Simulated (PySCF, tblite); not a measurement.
# C4H7B2F2P: geometry, infrared bands and NMR shifts

Aim: predict the infrared bands and NMR shifts of C4H7B2F2P (`C#C/C(=C/[BH2-][PH3+])B(F)F`).

The runs use tblite 0.8.0 and PySCF 2.14.0, with density-fitted response routines of our own; the level of theory stands in each step. All values are computed, except where a source is named. Atoms count from 0, in the outputs and in this text.

**1. The molecule as given**

16 atoms, charge 0, multiplicity 1; geometry from: force field or distance geometry start.

Bonds of the start (Å): C0–C1 1.22, C1–C2 1.44, C2–C3 1.32, C3–B4 1.55, B4–P5 1.88, C2–B6 1.55, B6–F7 1.46, B6–F8 1.45, C0–H9 1.05, C3–H10 1.07, B4–H11 1.17, B4–H12 1.21, P5–H13 1.41, P5–H14 1.42, P5–H15 1.40.

**2. Relaxing the molecule with GFN2-xTB**

The job: settings as JSON, then the geometry in Å.

```
{"job": {"kind": "relax", "xc": "GFN2-xTB", "basis": "xTB"}, "charge": 0, "multiplicity": 1}
C      3.530500     0.826100     0.133300
C      2.427900     0.314400     0.114600
C      1.149300    -0.337300     0.114700
C      0.095000     0.388100    -0.213700
B     -1.346600    -0.190000    -0.249100
P     -2.457500     0.902000     0.810800
B      1.046200    -1.843000     0.469800
F      2.310300    -2.564500     0.424600
F      0.039700    -2.401400     1.352100
H      4.482700     1.277200     0.135700
H      0.238500     1.426600    -0.447100
H     -1.455500    -1.335800    -0.033600
H     -1.751900    -0.040000    -1.377200
H     -3.434900     0.163600     1.508900
H     -1.731800     1.630600     1.794000
H     -3.149500     1.792400    -0.014300
```

The run is started by

```sh
OMP_NUM_THREADS=1 python probes_run.py task.json out
```

One launch serves the whole session: the jobs run in the order shown.

**Question.** This job is followed by: GFN2-xTB harmonic vibrations, gas phase; GIAO PBE0/pcSseg-1 NMR shielding, non-relativistic, gas phase. Predict these results of the whole session: strongest single infrared mode (GFN2-xTB); zero-point energy (GFN2-xTB); ¹³C shifts against TMS (PBE0/pcSseg-1); ¹H shifts against TMS (PBE0/pcSseg-1, means over atoms taken as alike); ¹¹B shifts against BF3·OEt2 (PBE0/pcSseg-1); ³¹P shifts against H3PO4 (PBE0/pcSseg-1); ¹⁹F shifts against CFCl3 (PBE0/pcSseg-1, means over atoms taken as alike).

As calculated:

| quantity | value |
| --- | --- |
| strongest single infrared mode (GFN2-xTB) | 1248 cm⁻¹, 290 km/mol |
| zero-point energy (GFN2-xTB) | 61.4 kcal/mol |
| ¹³C shifts against TMS (PBE0/pcSseg-1) | 202.0, 124.9, 89.9, 85.8 ppm |
| ¹H shifts against TMS (PBE0/pcSseg-1, means over atoms taken as alike) | 9.10, 3.78, 2.63, 2.17 ppm |
| ¹¹B shifts against BF3·OEt2 (PBE0/pcSseg-1) | 22.8, -42.6 ppm |
| ³¹P shifts against H3PO4 (PBE0/pcSseg-1) | -176.6 ppm |
| ¹⁹F shifts against CFCl3 (PBE0/pcSseg-1, means over atoms taken as alike) | -75.0 ppm |

**Reading.** The optimisation took 206 steps and gained 1.340 eV; among the close pairs (by a distance rule), B6–F7 changed most, from 1.456 to 1.322 Å. No mode is imaginary among the 42: a minimum at this level. The strongest single mode, at 1248 cm⁻¹, moves mainly B6 and H10. GFN2-xTB is a fitted tight-binding method: band positions and strengths are rough. Its intensities can rank the bands wrongly. At PBE0/pcSseg-1: Shielding is most anisotropic at C3 (span 328 ppm, paramagnetic term -268 ppm).

Wall time with 16 atoms in the input: PBE0/pcSseg-1 NMR shielding in PySCF, 60 s, on one thread of Arm Neoverse N1. The hosts were shared, so the times are rough.
